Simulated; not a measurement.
# Tl in [Hg] 7p1: an all-electron calculation

Wanted: eigenvalues, radial structure and energy terms of neutral thallium.

Method: scalar-relativistic Kohn-Sham, PBE, spin-polarised, spherical densities, point nucleus; open shells are filled with parallel spins first. Code: a radial shooting solver on a logarithmic mesh, Libxc functionals.

**1. The system**

```
element       : thallium (Z = 81)
charge        : 0
electrons     : 81
configuration : [Hg] 7p1
```

The outer shells:

Tl
```
[Hg] core
7p [↑ ][  ][  ]
```

In the logs a row gives level, spin channel, occupation and eigenvalue; Etot, Ekin, Encl (electron-nucleus), Eh (Hartree) and Exc are energies, all in hartree; err is the last residual, it the number of iterations.

**2. The calculation**

Input:

```text
Z 81
configuration [Hg] 7p1 6p0 7s0
relativity scalar-relativistic
functional pbe,pbe
spin polarised
nucleus point
c 137.035999084
```

Command:

```console
python run_ks.py task.json out
```

This one command runs every case of the session in turn.

The program printed:

```text
1s      1   1.0000       -3147.32053420
2s      1   1.0000        -560.49112025
2p      1   3.0000        -481.99056851
3s      1   1.0000        -133.90104388
3p      1   3.0000        -111.31308616
3d      1   5.0000         -87.94114659
4s      1   1.0000         -30.00495205
4p      1   3.0000         -22.60273727
4d      1   5.0000         -13.93454654
4f      1   7.0000          -4.34306788
5s      1   1.0000          -4.96710462
5p      1   3.0000          -2.94983414
5d      1   5.0000          -0.72195149
6s      1   1.0000          -0.48729498
7p      1   1.0000          -0.04380870
6p      1   0.0000          -0.19157269
7s      1   0.0000          -0.07453966
1s      2   1.0000       -3147.32049839
2s      2   1.0000        -560.49111264
2p      2   3.0000        -481.99054873
3s      2   1.0000        -133.90102542
3p      2   3.0000        -111.31306512
3d      2   5.0000         -87.94112936
4s      2   1.0000         -30.00492140
4p      2   3.0000         -22.60270352
4d      2   5.0000         -13.93450750
4f      2   7.0000          -4.34302165
5s      2   1.0000          -4.96701797
5p      2   3.0000          -2.94973700
5d      2   5.0000          -0.72151739
6s      2   1.0000          -0.48613270
7p      2   0.0000           0.00011218
6p      2   0.0000          -0.19345282
7s      2   0.0000          -0.05808538
Etot -20245.83057198915
Ekin 22812.05705914544
Encl -50488.049974793015
Eh 7808.366220791284
Exc -378.2038771328598
err 4.444479561694274e-09
it 22
```

Residual by iteration: 9.1e+00, 4.1e+00, 9.2e-01, 2.9e-01, 2.9e-02, 1.0e-02, 1.3e-03, 2.4e-03, 6.9e-04, 4.9e-04, 1.1e-04, 6.8e-05, 5.2e-05, 4.7e-05, 1.1e-05, 6.4e-06, 4.4e-07, 2.6e-07, 1.2e-07, 4.5e-08, 4.4e-09, 4.4e-09.

**3. Radial structure**

Sizes of the orbitals, from the radial functions (bohr):

```csv
level,occupation,energy (eV),<r>,outermost maximum (interpolated),90 % within,nodes
1s up,1,-85643,0.01631,0.0100,0.0299,0
1s down,1,-85643,0.01631,0.0100,0.0299,0
2s up,1,-15251.7,0.06873,0.0581,0.107,1
2s down,1,-15251.7,0.06873,0.0581,0.107,1
2p up,3,-13115.6,0.06235,0.0483,0.102,0
2p down,3,-13115.6,0.06235,0.0483,0.102,0
3s up,1,-3643.6,0.1775,0.164,0.260,2
3s down,1,-3643.6,0.1775,0.164,0.260,2
3p up,3,-3029.0,0.1793,0.164,0.268,1
3p down,3,-3029.0,0.1793,0.164,0.268,1
3d up,5,-2393.0,0.1624,0.133,0.252,0
3d down,5,-2393.0,0.1624,0.133,0.252,0
4s up,1,-816.48,0.3916,0.369,0.561,3
4s down,1,-816.48,0.3916,0.369,0.561,3
4p up,3,-615.05,0.4176,0.389,0.605,2
4p down,3,-615.05,0.4176,0.389,0.605,2
4d up,5,-379.18,0.4398,0.395,0.655,1
4d down,5,-379.18,0.4398,0.395,0.655,1
5s up,1,-135.16,0.8771,0.808,1.25,4
5s down,1,-135.16,0.8771,0.808,1.25,4
4f up,7,-118.18,0.4677,0.358,0.745,0
4f down,7,-118.18,0.4677,0.358,0.745,0
5p up,3,-80.269,1.008,0.905,1.46,3
5p down,3,-80.266,1.008,0.905,1.46,3
5d up,5,-19.645,1.384,1.12,2.12,2
5d down,5,-19.633,1.383,1.12,2.12,2
6s up,1,-13.260,2.393,2.05,3.51,5
6s down,1,-13.228,2.399,2.05,3.53,5
6p down,0,-5.264,3.389,2.73,5.17,4
6p up,0,-5.213,3.354,2.71,5.08,4
7s up,0,-2.028,7.966,7.20,11.4,6
7p up,1,-1.192,10.04,9.42,14.1,5
```

The radial density on a logarithmic grid:

```csv
r (bohr),4πr²ρ (e/bohr)
0.000621,5.803
0.00104,12.37
0.00174,25.46
0.00291,47.98
0.00489,80.15
0.00816,108.1
0.0137,109.6
0.0229,100.8
0.0382,138.3
0.0643,141.0
0.107,127.0
0.180,119.5
0.301,86.95
0.507,61.63
0.845,24.58
1.41,11.10
2.37,2.361
3.96,0.1996
6.66,0.07340
11.1,0.1176
```

Electron localisation function: r (bohr), ELF and a bar.

```
 0.000621  1.00 ##############################
  0.00104  1.00 ##############################
  0.00174  1.00 ##############################
  0.00291  1.00 ##############################
  0.00489  1.00 ##############################
  0.00816  0.97 #############################
   0.0137  0.76 #######################
   0.0229  0.33 ##########
   0.0382  0.65 ###################
   0.0643  0.61 ##################
    0.107  0.45 #############
    0.180  0.63 ###################
    0.301  0.48 ##############
    0.507  0.58 #################
    0.845  0.50 ###############
     1.41  0.54 ################
     2.37  0.36 ###########
     3.96  0.15 ####
     6.66  0.12 ####
     11.1  0.50 ###############
```

Slater integrals of the outer shells (eV):

```csv
integral,shells,value
F0,"7p, 7p",2.443
F2,"7p, 7p",1.387
F0,"7p, 6s",3.143
G1,"7p, 6s",0.283
F0,"7p, 5d",3.216
F2,"7p, 5d",0.273
G1,"7p, 5d",0.090
G3,"7p, 5d",0.076
F0,"7p, 5p",3.239
F2,"7p, 5p",0.186
```

X-ray form factor f at sin θ/λ (1/Å): 0.05: 79.11, 0.15: 72.94, 0.25: 64.83, 0.4: 54.03, 0.6: 43.41, 1: 29.64, 1.5: 19.61.

**4. What came out**

```
                        quantity                   value
                    total energy     -20245.8306 hartree
exchange-correlation share of it                  1.87 %
                            −T/E                  1.1268
          highest occupied level        7p up, -1.192 eV
    most extended occupied level  7p up, <r> = 10.0 bohr
 radius at density 0.001 e/bohr³               3.96 bohr
    maxima of the radial density                       5
```

What this shows: 7 principal shells are occupied and 5 maxima appear in the radial density; where shells overlap, one shows as a shoulder or not at all. −T/E is 1.127: with relativity the kinetic term as defined here no longer equals −E. This is not the tabulated ground configuration, so its levels and sizes aren't those of the ground state, and no measured value stands beside it.

The run behind this needed 0.43 s of wall time on one thread (processor not recorded).
